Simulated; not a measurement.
# Al4Sb3P: the cell at several levels of theory, part 2 of 2

The system is Al4Sb3P, ordered on the wurtzite lattice (Cm) with 8 atoms a cell, a generated structure that needn't be the ground state.

Plane waves.

**3. Relaxing with r2SCAN**

It starts from the cell of step 2.

The input, input.yaml:

```yaml
crystal:
  lattice:
    - [7.9258266409, -2.1317686985, 0.0256795967]
    - [7.9258266409, 2.1317686985, 0.0256795967]
    - [-3.458350113, 0.0, 6.5148524308]
  atoms:
    - { symbol: P, position: [-0.0004031301, -0.0004031301, 0.6646830253] }
    - { symbol: Sb, position: [0.7461700692, 0.7461700692, 0.0761327065] }
    - { symbol: Al, position: [0.1741920539, 0.1741920539, 0.8368858151] }
    - { symbol: Al, position: [0.9387832469, 0.9387832469, 0.2931861469] }
    - { symbol: Sb, position: [0.4995086981, 0.4995086981, 0.1694393469] }
    - { symbol: Sb, position: [0.255913559, 0.255913559, 0.5900850775] }
    - { symbol: Al, position: [0.6881610006, 0.6881610006, 0.3566409579] }
    - { symbol: Al, position: [0.4476745025, 0.4476745025, 0.7629469238] }
kpoints:
  mp_grid: { grid: [6, 6, 4] }
hamiltonian:
  xc: r2scan
scf:
  occupations: { method: fermi_dirac, width: 0.02 }
relax:
  f_tol: 0.005
  cell: {}
output:
  write_density: true
  write_potential: true
  elf: true
  volumetric_format: npy
```

The run is started by

```console
$ dft run input.yaml --threads 4 --pin off --max-ram 6451MiB --backend cpu --events-out ev --progress --plain --runs-dir out
```

Output:

```text
Warning: RAYON_NUM_THREADS=4 ignored (pool sized by the plan → 4); use --threads N
Engine: dft, x86_64-unknown-linux-gnu
Pseudopotentials: kind: paw
Pseudopotential: P, paw, valence charge 5, recommended cutoff 500 eV (meta_gga), P.paw
Pseudopotential: Sb, paw, valence charge 15, recommended cutoff 500 eV (meta_gga), Sb.paw
Pseudopotential: Al, paw, valence charge 3, recommended cutoff 500 eV (meta_gga), Al.paw
Functional definition: r2SCAN
  parameter k0 = 0.174
  parameter k1 = 0.065
  parameter a1 = 4.9479
  exchange = r2scan_x(k0 = k0, k1 = k1, a1 = a1)
  correlation = r2scan_c
Crystal: 8 atoms, lattice volume = 220.529 Å³
Basis set: ecut = 500 eV, 5581 PW (Γ), exchange–correlation on 240×240×216 points (64 copies of the dense FFT grid, shifted against one another)
Bands: 39, of which v1, the nominal top of the filled ones, is band 31 counted from 1 (30 counted from 0)
Symmetry: 2 space group operations
Space group: Cm (ITA 8), of the structure as read, at distance tolerance 6.0e-5 Å
k-points: 47 of 144 (time reversal used)
Non-local potential: P, projectors of the file, l = 0: 2, l = 1: 2, l = 2: 2
Non-local potential: Sb, projectors of the file, l = 0: 2, l = 1: 2, l = 2: 2, l = 3: 2
Non-local potential: Al, projectors of the file, l = 0: 2, l = 1: 2, l = 2: 1
PAW form: soft (Blöchl's): semilocal exchange-correlation on the pseudo side does not see the compensation charge
PAW frozen core: P, regenerated for the run's functional (the file was generated under x = pbe(κ = 0.804, μ = 0.2195149727645171), c = pbe(β = 0.06672455060314922))
PAW frozen core: Sb, regenerated for the run's functional (the file was generated under x = pbe(κ = 0.804, μ = 0.2195149727645171), c = pbe(β = 0.06672455060314922))
PAW frozen core: Al, regenerated for the run's functional (the file was generated under x = pbe(κ = 0.804, μ = 0.2195149727645171), c = pbe(β = 0.06672455060314922))
PAW one-centre angular grid: P, 302 points (default); XC on 160 Gauss nodes
PAW one-centre angular grid: Sb, 590 points (default); XC on 160 Gauss nodes
PAW one-centre angular grid: Al, 302 points (default); XC on 160 Gauss nodes
Initial density: superposition of atomic densities (neutral atoms: chi_scale 0, normalization atom), corrected by the library's trained network
Initial wavefunctions: pseudopotential atomic-orbital guess
Functional: x = r2scan, c = r2scan; τ floored in thin density (d = 2e-4 eV/Å³)
SCF iter   1: F=—  HF=-22420.679946 eV  |F-HF|=—  |Δ(HF+E_count)|=         —  Δρ=3.80e-3  dr2=4.90e-2  dr2_τ=2.69e-2  ethr=1.77e-3  ⟨swp⟩=9.8  Hψ=9425  notcnv=0  defer=1
preconditioner: auto → Resta (q_TF=auto, 2.208 Å⁻¹)  ε∞=4.2  [insulator: Δε(μ)=0.845 eV  Ē_g=7.926 eV  σ=0.020 eV  W_gap=1.00  n_scr=38 (ndim 8)  ℏωp=14.1 eV  f_vac=0.011  D(μ)=0.00/eV (n_scr^D=0)  ε∞_Penn≈4.2]
SCF iter   2: F=—  HF=-22420.746052 eV  |F-HF|=—  |Δ(HF+E_count)|=   6.61e-2  Δρ=2.13e-3  dr2=1.55e-2  dr2_τ=1.27e-4  ethr=7.91e-5  ⟨swp⟩=3.3  Hψ=3613  notcnv=0  defer=129
SCF iter   3: F=—  HF=-22420.743541 eV  |F-HF|=—  |Δ(HF+E_count)|=   2.51e-3  Δρ=6.63e-4  dr2=8.90e-4  dr2_τ=4.41e-5  ethr=2.50e-5  ⟨swp⟩=2.7  Hψ=2576  notcnv=0  defer=129
SCF iter   4: F=—  HF=-22420.743473 eV  |F-HF|=—  |Δ(HF+E_count)|=   6.78e-5  Δρ=1.87e-4  dr2=8.15e-5  dr2_τ=1.47e-6  ethr=1.44e-6  ⟨swp⟩=2.1  Hψ=2800  notcnv=0  defer=129
SCF iter   5: F=—  HF=-22420.743529 eV  |F-HF|=—  |Δ(HF+E_count)|=   5.54e-5  Δρ=4.41e-5  dr2=7.19e-6  dr2_τ=1.30e-7  ethr=1.32e-7  ⟨swp⟩=2.2  Hψ=2641  notcnv=0  defer=129
SCF iter   6: F=—  HF=-22420.743529 eV  |F-HF|=—  |Δ(HF+E_count)|=   6.16e-7  Δρ=1.50e-5  dr2=6.27e-7  dr2_τ=1.26e-8  ethr=1.16e-8  ⟨swp⟩=2.4  Hψ=3316  notcnv=0  defer=129
SCF iter   7: F=-22420.743530 eV  HF=-22420.743530 eV  |F-HF|=1.30e-8  |Δ(HF+E_count)|=   1.96e-7  Δρ=3.33e-6  dr2=3.83e-8  dr2_τ=5.73e-10  ethr=1.61e-10  ⟨swp⟩=10.3  Hψ=12712  notcnv=0
SCF 1 converged in 7 iterations: F = -22420.743530 eV  dr2 = 3.83e-8
relax step   1: F+E_penalty+E_count = -22420.74352958 eV  Δ(F+E_penalty+E_count) = +0.000e0 eV  max|allowed force component| = 7.003e-2 eV/Å  Δτ_max = 0.0000 Å  P = -1.234 GPa  Ω = 220.529 Å³  (7 SCF iters, dr2 threshold 1.00e-7 eV, accepted)
Crystal: 8 atoms, lattice volume = 213.017 Å³
Basis set: ecut = 500 eV, 5443 PW (Γ), exchange–correlation on 240×240×216 points (64 copies of the dense FFT grid, shifted against one another)
Initial density: handed on by an earlier stage of this run
Initial wavefunctions: those handed on with the density
iter 1 solved again at ethr=9.59e-6 eV; its pass at ethr=3.10e-3 eV (dr2=5.94e-3 eV) is discarded
SCF iter   1: F=—  HF=-22420.718722 eV  |F-HF|=—  |Δ(HF+E_count)|=         —  Δρ=1.27e-3  dr2=5.56e-3  dr2_τ=1.44e-2  ethr=9.59e-6  ⟨swp⟩=3.7  Hψ=11021  notcnv=0
preconditioner: auto → Resta (q_TF=auto, 2.221 Å⁻¹)  ε∞=4.2  [insulator: Δε(μ)=0.918 eV  Ē_g=8.071 eV  σ=0.020 eV  W_gap=1.00  n_scr=38 (ndim 8)  ℏωp=14.4 eV  f_vac=0.006  D(μ)=0.00/eV (n_scr^D=0)  ε∞_Penn≈4.2]
SCF iter   2: F=—  HF=-22420.746989 eV  |F-HF|=—  |Δ(HF+E_count)|=   2.83e-2  Δρ=9.47e-4  dr2=2.71e-3  dr2_τ=1.62e-5  ethr=8.96e-6  ⟨swp⟩=3.0  Hψ=3202  notcnv=0
SCF iter   3: F=—  HF=-22420.747330 eV  |F-HF|=—  |Δ(HF+E_count)|=   3.41e-4  Δρ=2.39e-4  dr2=2.40e-4  dr2_τ=8.54e-6  ethr=4.38e-6  ⟨swp⟩=2.1  Hψ=2761  notcnv=0
SCF iter   4: F=—  HF=-22420.747310 eV  |F-HF|=—  |Δ(HF+E_count)|=   1.96e-5  Δρ=1.20e-4  dr2=2.99e-5  dr2_τ=3.66e-7  ethr=3.87e-7  ⟨swp⟩=2.0  Hψ=3290  notcnv=0
SCF iter   5: F=—  HF=-22420.747321 eV  |F-HF|=—  |Δ(HF+E_count)|=   1.05e-5  Δρ=2.59e-5  dr2=2.30e-6  dr2_τ=4.13e-8  ethr=4.82e-8  ⟨swp⟩=2.0  Hψ=2396  notcnv=0
SCF iter   6: F=-22420.747322 eV  HF=-22420.747322 eV  |F-HF|=2.26e-8  |Δ(HF+E_count)|=   1.02e-6  Δρ=6.44e-6  dr2=1.45e-7  dr2_τ=2.49e-9  ethr=1.29e-9  ⟨swp⟩=10.8  Hψ=13455  notcnv=0
SCF 2 converged in 6 iterations: F = -22420.747322 eV  dr2 = 1.45e-7
relax step   2: F+E_penalty+E_count = -22420.74732168 eV  Δ(F+E_penalty+E_count) = -3.792e-3 eV  max|allowed force component| = 2.275e-1 eV/Å  Δτ_max = 0.0284 Å  P = +0.953 GPa  Ω = 213.017 Å³  energy of the carried Pulay correction = +3.755e-4 eV  (6 SCF iters, dr2 threshold 8.00e-7 eV, accepted)
Crystal: 8 atoms, lattice volume = 215.917 Å³
Basis set: ecut = 500 eV, 5499 PW (Γ), exchange–correlation on 240×240×216 points (64 copies of the dense FFT grid, shifted against one another)
iter 1 solved again at ethr=4.34e-6 eV; its pass at ethr=3.10e-3 eV (dr2=2.69e-3 eV) is discarded
SCF iter   1: F=—  HF=-22420.755122 eV  |F-HF|=—  |Δ(HF+E_count)|=         —  Δρ=7.78e-4  dr2=2.38e-3  dr2_τ=3.50e-3  ethr=4.34e-6  ⟨swp⟩=3.6  Hψ=10351  notcnv=0
preconditioner: auto → Resta (q_TF=auto, 2.216 Å⁻¹)  ε∞=4.2  [insulator: Δε(μ)=0.846 eV  Ē_g=7.995 eV  σ=0.020 eV  W_gap=1.00  n_scr=38 (ndim 8)  ℏωp=14.3 eV  f_vac=0.012  D(μ)=0.00/eV (n_scr^D=0)  ε∞_Penn≈4.2]
SCF iter   2: F=—  HF=-22420.761400 eV  |F-HF|=—  |Δ(HF+E_count)|=   6.28e-3  Δρ=5.54e-4  dr2=1.00e-3  dr2_τ=6.37e-6  ethr=3.84e-6  ⟨swp⟩=2.0  Hψ=2916  notcnv=0
SCF iter   3: F=—  HF=-22420.761525 eV  |F-HF|=—  |Δ(HF+E_count)|=   1.24e-4  Δρ=1.35e-4  dr2=7.39e-5  dr2_τ=3.39e-6  ethr=1.62e-6  ⟨swp⟩=2.0  Hψ=2411  notcnv=0
SCF iter   4: F=—  HF=-22420.761544 eV  |F-HF|=—  |Δ(HF+E_count)|=   1.96e-5  Δρ=5.70e-5  dr2=6.93e-6  dr2_τ=1.42e-7  ethr=1.19e-7  ⟨swp⟩=2.0  Hψ=3055  notcnv=0
SCF iter   5: F=-22420.761548 eV  HF=-22420.761547 eV  |F-HF|=2.73e-7  |Δ(HF+E_count)|=   3.23e-6  Δρ=1.62e-5  dr2=7.70e-7  dr2_τ=1.43e-8  ethr=1.29e-9  ⟨swp⟩=9.9  Hψ=14482  notcnv=0
SCF 3 converged in 5 iterations: F = -22420.761548 eV  dr2 = 7.70e-7
relax step   3: F+E_penalty+E_count = -22420.76154775 eV  Δ(F+E_penalty+E_count) = -1.423e-2 eV  max|allowed force component| = 3.805e-2 eV/Å  Δτ_max = 0.0272 Å  P = +0.015 GPa  Ω = 215.917 Å³  energy of the carried Pulay correction = +2.290e-4 eV  (5 SCF iters, dr2 threshold 8.00e-7 eV, accepted)
Crystal: 8 atoms, lattice volume = 216.070 Å³
iter 1 solved again at ethr=1.49e-7 eV; its pass at ethr=3.10e-3 eV (dr2=9.26e-5 eV) is discarded
SCF iter   1: F=—  HF=-22420.761534 eV  |F-HF|=—  |Δ(HF+E_count)|=         —  Δρ=1.64e-4  dr2=9.23e-5  dr2_τ=3.17e-4  ethr=1.49e-7  ⟨swp⟩=3.1  Hψ=9815  notcnv=0
preconditioner: auto → Resta (q_TF=auto, 2.216 Å⁻¹)  ε∞=4.2  [insulator: Δε(μ)=0.839 eV  Ē_g=7.997 eV  σ=0.020 eV  W_gap=1.00  n_scr=38 (ndim 8)  ℏωp=14.3 eV  f_vac=0.011  D(μ)=0.00/eV (n_scr^D=0)  ε∞_Penn≈4.2]
SCF iter   2: F=—  HF=-22420.761776 eV  |F-HF|=—  |Δ(HF+E_count)|=   2.42e-4  Δρ=1.12e-4  dr2=3.70e-5  dr2_τ=3.50e-7  ethr=1.49e-7  ⟨swp⟩=2.0  Hψ=2551  notcnv=0
SCF iter   3: F=—  HF=-22420.761806 eV  |F-HF|=—  |Δ(HF+E_count)|=   3.01e-5  Δρ=2.76e-5  dr2=2.65e-6  dr2_τ=3.34e-7  ethr=5.97e-8  ⟨swp⟩=2.0  Hψ=2583  notcnv=0
SCF iter   4: F=—  HF=-22420.761805 eV  |F-HF|=—  |Δ(HF+E_count)|=   4.20e-7  Δρ=1.28e-5  dr2=2.78e-7  dr2_τ=6.38e-9  ethr=4.28e-9  ⟨swp⟩=2.0  Hψ=3290  notcnv=0
SCF iter   5: F=-22420.761805 eV  HF=-22420.761805 eV  |F-HF|=2.45e-9  |Δ(HF+E_count)|=   9.19e-8  Δρ=4.00e-6  dr2=4.28e-8  dr2_τ=1.16e-9  ethr=1.46e-10  ⟨swp⟩=9.4  Hψ=11321  notcnv=0
SCF 4 converged in 5 iterations: F = -22420.761805 eV  dr2 = 4.28e-8
relax step   4: F+E_penalty+E_count = -22420.76180544 eV  Δ(F+E_penalty+E_count) = -2.577e-4 eV  max|allowed force component| = 6.611e-3 eV/Å  Δτ_max = 0.0043 Å  P = -0.009 GPa  Ω = 216.070 Å³  energy of the carried Pulay correction = +2.213e-4 eV  (5 SCF iters, dr2 threshold 9.05e-8 eV, accepted)
Crystal: 8 atoms, lattice volume = 216.026 Å³
iter 1 solved again at ethr=4.04e-9 eV; its pass at ethr=3.10e-3 eV (dr2=2.50e-6 eV) is discarded
SCF iter   1: F=—  HF=-22420.761801 eV  |F-HF|=—  |Δ(HF+E_count)|=         —  Δρ=3.62e-5  dr2=2.71e-6  dr2_τ=2.24e-5  ethr=4.04e-9  ⟨swp⟩=3.9  Hψ=10098  notcnv=0
preconditioner: auto → Resta (q_TF=auto, 2.216 Å⁻¹)  ε∞=4.2  [insulator: Δε(μ)=0.842 eV  Ē_g=7.999 eV  σ=0.020 eV  W_gap=1.00  n_scr=38 (ndim 8)  ℏωp=14.3 eV  f_vac=0.011  D(μ)=0.00/eV (n_scr^D=0)  ε∞_Penn≈4.2]
SCF iter   2: F=—  HF=-22420.761819 eV  |F-HF|=—  |Δ(HF+E_count)|=   1.78e-5  Δρ=2.33e-5  dr2=1.05e-6  dr2_τ=1.98e-8  ethr=4.04e-9  ⟨swp⟩=2.0  Hψ=3290  notcnv=0
SCF iter   3: F=—  HF=-22420.761819 eV  |F-HF|=—  |Δ(HF+E_count)|=   7.42e-9  Δρ=5.84e-6  dr2=9.68e-8  dr2_τ=9.42e-9  ethr=1.69e-9  ⟨swp⟩=2.8  Hψ=2868  notcnv=0
SCF iter   4: F=—  HF=-22420.761819 eV  |F-HF|=—  |Δ(HF+E_count)|=   1.13e-8  Δρ=2.27e-6  dr2=9.60e-9  dr2_τ=2.12e-10  ethr=1.56e-10  ⟨swp⟩=3.0  Hψ=3449  notcnv=0
SCF iter   5: F=-22420.761819 eV  HF=-22420.761819 eV  |F-HF|=4.37e-11  |Δ(HF+E_count)|=   1.80e-9  Δρ=5.16e-7  dr2=8.21e-10  dr2_τ=1.99e-11  ethr=4.41e-12  ⟨swp⟩=8.0  Hψ=9871  notcnv=0
SCF 5 converged in 5 iterations: F = -22420.761819 eV  dr2 = 8.21e-10
relax step   5: F+E_penalty+E_count = -22420.76181869 eV  Δ(F+E_penalty+E_count) = -1.326e-5 eV  max|allowed force component| = 3.609e-4 eV/Å  Δτ_max = 0.0008 Å  P = -0.000 GPa  Ω = 216.026 Å³  energy of the carried Pulay correction = +2.235e-4 eV  (5 SCF iters, dr2 threshold 2.73e-9 eV, accepted)
Initial wavefunctions: pseudopotential atomic-orbital guess (no wavefunctions were taken with the density)
iter 1 solved again at ethr=1.11e-6 eV; its pass at ethr=3.10e-3 eV (dr2=6.89e-4 eV) is discarded
SCF iter   1: F=—  HF=-22420.761567 eV  |F-HF|=—  |Δ(HF+E_count)|=         —  Δρ=7.47e-6  dr2=6.37e-8  dr2_τ=1.39e-7  ethr=1.11e-6  ⟨swp⟩=3.8  Hψ=14346  notcnv=0
eigensolver tolerance schedule: the retry pair's looser diagonalisation over-reported the residual by 10819.41 of it (diagonalisation noise at an unbounded share of the residual, at the tolerance the schedule requests for it); recorded, not acted on — ethr = c·dr2/N_el stays at c = 1.0e-1
SCF iter   2: F=—  HF=-22420.761598 eV  |F-HF|=—  |Δ(HF+E_count)|=   3.08e-5  Δρ=4.06e-6  dr2=1.78e-8  dr2_τ=5.12e-9  ethr=1.03e-10  ⟨swp⟩=4.0  Hψ=4531  notcnv=0
SCF iter   3: F=—  HF=-22420.761598 eV  |F-HF|=—  |Δ(HF+E_count)|=   2.45e-8  Δρ=2.68e-6  dr2=5.57e-9  dr2_τ=1.26e-9  ethr=2.86e-11  ⟨swp⟩=2.0  Hψ=2516  notcnv=0
SCF iter   4: F=-22420.761598 eV  HF=-22420.761598 eV  |F-HF|=2.91e-10  |Δ(HF+E_count)|=   2.24e-8  Δρ=3.04e-7  dr2=6.76e-11  dr2_τ=1.57e-11  ethr=1.00e-12  ⟨swp⟩=8.2  Hψ=11325  notcnv=0
SCF 6 converged in 4 iterations: F = -22420.761598 eV  dr2 = 6.76e-11
relax step   6: F+E_penalty+E_count = -22420.76159784 eV  Δ(F+E_penalty+E_count) = +2.209e-4 eV  max|allowed force component| = 3.570e-4 eV/Å  Δτ_max = 0.0000 Å  P = -0.000 GPa  Ω = 216.026 Å³  stress off target by 3.39e-3 GPa  SCF on the basis re-selected at this cell (its energy is not comparable with the rows above)  (4 SCF iters)
basis re-selected at this cell: Δ(F+E_penalty+E_count) = +2.209e-4 eV, ΔP = -0.000 GPa vs the last step (what re-selecting the basis moved, of the pressure what is left beyond the Pulay correction that the steps carried, after the strain that the cell walked since its last selection, with what the two solves' SCF thresholds leave and, on support functions, any second-order correction that the steps lacked; it is no measure of the basis error at this ecutwfc). This SCF's stress stands 3.39e-3 GPa from its target on what of the cell is left free (relax.cell.stress_tol is 5.00e-2 GPa) and its largest allowed force component is 3.57e-4 eV/Å (relax.f_tol is 5.00e-3 eV/Å): within both
SCF converged after 4 iterations
Free energy (F): -22420.761598 eV
Harris-Foulkes:  -22420.761598 eV  (|F-HF|=2.91e-10)
Internal energy: -22420.761598 eV  (E = F + TS)
E sigma→0 (E₀):  -22420.761598 eV
Fermi energy:    6.517610 eV
--- Per-component energies (eV) ---
  E_band       = -646.032371
  E_kinetic    = 780.569362
  E_local      = -6176.582021  (includes V_loc(G=0)·N_el)
  E_nonlocal   = 1165.756064
  E_hartree    = 2801.921476
  E_xc         = -585.256147
  E_vxc        = -494.098614  (∫ρ·V_xc dr)
  E_paw        = -16280.302582  (= ΣΔE_a)
  E_vpaw       = -1553.617250  (= ΣTr[D̂ρ^β])
  E_aug_tail   = -0.000004  (compensation charges beyond the density's cutoff)
  E_vtau       = 28.096638  (kinetic-family band-sum trace: ∫τ·v_τ [+ j·A + Jᵃ·Aᵃ] dr)
  E_ewald      = -4128.054581
  E_core_change = 1.186837  (= ΣΔE_core)
  E_smearing   = -0.000000  (= −TS)
  E_closure    = 0.000000  (closes the sum)
  Σ components = -22420.761598   (vs F -22420.761598, Δ=0.00e0)
--- Forces (eV/Å), atoms counted from 1 ---
  atom   1  P     -0.00012247     0.00000000     0.00006813
  atom   2  Sb     0.00035713     0.00000000     0.00011352
  atom   3  Al    -0.00030939     0.00000000    -0.00002688
  atom   4  Al    -0.00012637     0.00000000    -0.00017895
  atom   5  Sb    -0.00009837     0.00000000    -0.00021273
  atom   6  Sb     0.00031160     0.00000000     0.00020112
  atom   7  Al     0.00005952     0.00000000     0.00005793
  atom   8  Al    -0.00007035     0.00000000    -0.00001553
  max |Σ_I F_I| component: 6.61e-6 eV/Å
--- Stress (GPa, compression-positive) ---
       -0.002614       0.000000      -0.001642
        0.000000       0.001896       0.000000
       -0.001673       0.000000       0.000167
  P = ⅓ Tr σ = -0.0002 GPa (-0.002 kbar)
--- Band table (eV; the first three rows and the last of 47) ---
  k-point 0: bands = ["-22.8975", "-22.8930", "-22.8876", "-22.8707", "-22.8602", "-22.8231", "-22.8186", "-22.8151", "-22.8112", "-22.8029", "-22.8008", "-22.7937", "-22.7826", "-22.7768", "-22.7737", "-5.7405", "-4.3797", "-3.6226", "-3.3778", "0.0291", "0.1306", "0.4220", "3.3386", "3.7100", "4.0612", "4.4026", "4.6857", "5.0070", "5.7581", "6.0682", "6.0942", "6.9362", "7.7665", "7.8248", "8.5297", "8.6345", "8.9400", "9.2790", "9.3867"]
  k-point 1: bands = ["-22.8975", "-22.8930", "-22.8876", "-22.8707", "-22.8602", "-22.8229", "-22.8185", "-22.8150", "-22.8113", "-22.8029", "-22.8008", "-22.7938", "-22.7823", "-22.7772", "-22.7738", "-5.6150", "-4.4555", "-3.8000", "-3.5463", "0.3571", "0.4597", "1.0777", "3.0934", "3.3575", "3.7525", "4.2276", "4.5343", "4.7705", "4.9107", "5.5085", "5.8591", "7.1734", "8.1859", "8.3762", "8.7924", "9.1776", "9.3182", "9.6811", "9.9495"]
  k-point 2: bands = ["-22.8975", "-22.8930", "-22.8876", "-22.8707", "-22.8602", "-22.8227", "-22.8184", "-22.8149", "-22.8115", "-22.8029", "-22.8007", "-22.7940", "-22.7820", "-22.7778", "-22.7738", "-5.4355", "-4.6158", "-3.9811", "-3.6375", "0.7359", "0.9642", "2.1067", "2.6986", "2.9092", "3.1696", "3.3845", "4.4475", "4.5380", "5.1318", "5.1599", "5.4327", "7.3077", "8.1573", "8.9636", "9.1524", "9.2258", "9.5079", "10.4568", "10.5774"]
  k-point 46: bands = ["-22.8975", "-22.8930", "-22.8876", "-22.8707", "-22.8602", "-22.8227", "-22.8184", "-22.8149", "-22.8115", "-22.8029", "-22.8008", "-22.7940", "-22.7820", "-22.7778", "-22.7738", "-5.4406", "-4.6047", "-3.9734", "-3.6518", "0.7393", "0.9130", "2.3792", "2.5784", "2.8492", "3.0714", "3.3862", "4.4437", "4.5402", "5.0971", "5.2345", "5.4676", "7.6316", "7.8999", "8.5928", "9.0128", "9.3763", "9.7324", "10.4120", "10.5958"]
--- Relaxed structure (5 steps of the walk, 5 accepted, 1 SCFs on fresh bases) ---
  F+E_penalty+E_count = -22420.76159784 eV   max|allowed force component| = 3.570e-4 eV/Å   (the final SCF, on the basis selected at the relaxed cell)
  cell:  # Å, volume = 216.0261 Å³
    - [7.877188789498279, -2.115659676197528, 0.029544178028328635]
    - [7.877188789498279, 2.115659676197528, 0.02954417802832863]
    - [-3.4338003211053256, -1.0319863856165949e-17, 6.468375895782858]
  atoms:
    - { symbol: P, position: [-0.0003190633625037298, -0.0003190633625037298, 0.6647933847123539] }
    - { symbol: Sb, position: [0.7464716194303062, 0.7464716194303062, 0.07660228064901996] }
    - { symbol: Al, position: [0.17437516402085965, 0.17437516402085965, 0.8372818393403457] }
    - { symbol: Al, position: [0.9387522315338999, 0.9387522315338999, 0.29270691435724294] }
    - { symbol: Sb, position: [0.49958199856381347, 0.49958199856381347, 0.16919352731583764] }
    - { symbol: Sb, position: [0.2558335021392132, 0.2558335021392132, 0.5901318066552781] }
    - { symbol: Al, position: [0.6880267864462337, 0.6880267864462337, 0.3564636501968956] }
    - { symbol: Al, position: [0.4472777613281774, 0.4472777613281774, 0.7628265966730261] }
```

It took 82 s on 4 threads of Intel Xeon Platinum 8375C at 2.90GHz (Ice Lake), shared host; peak memory 1.5 GiB.

The path of the relaxation:

| step | energy change (meV/atom) | largest force (eV/Å) | pressure (GPa) | volume (Å³/atom) |
| --- | --- | --- | --- | --- |
| 1 | 0.0 | 0.0700 | -1.23 | 27.566 |
| 2 | -0.5 | 0.2275 | 0.95 | 26.627 |
| 3 | -2.3 | 0.0381 | 0.02 | 26.990 |
| 4 | -2.3 | 0.0066 | -0.01 | 27.009 |
| 5 | -2.3 | 0.0004 | 0.00 | 27.003 |
| 6 | -2.3 | 0.0004 | 0.00 | 27.003 |

The table lists every geometry solved, with passes on a fresh basis, whose energies don't compare exactly with the rows above.

```
                        before    after   change
                a (Å)   15.841   15.744  -0.62 %
                b (Å)    4.264    4.231  -0.76 %
                c (Å)    7.376    7.323  -0.71 %
                β (°)  117.704  117.673  -0.03 %
     volume (Å³/atom)   27.566   27.003  -2.04 %
shortest distance (Å)    2.445    2.431  -0.54 %
          space group       Cm       Cm     same
```

**4. The cells side by side**

This closing draws on all 2 parts.

```
 level   a (Å)  b (Å)  c (Å)    β (°)  volume (Å³/atom)  space group  SCF geometries
   PBE  15.841  4.264  7.376  117.704            27.566           Cm               9
r2SCAN  15.744  4.231  7.323  117.673            27.003           Cm               6
```

The first relaxation changed the volume by +17.8 % from the start. The volume runs from r2SCAN (least) to PBE (most), a spread of 2.1 %, or 0.7 % in length if all axes shared it alike.
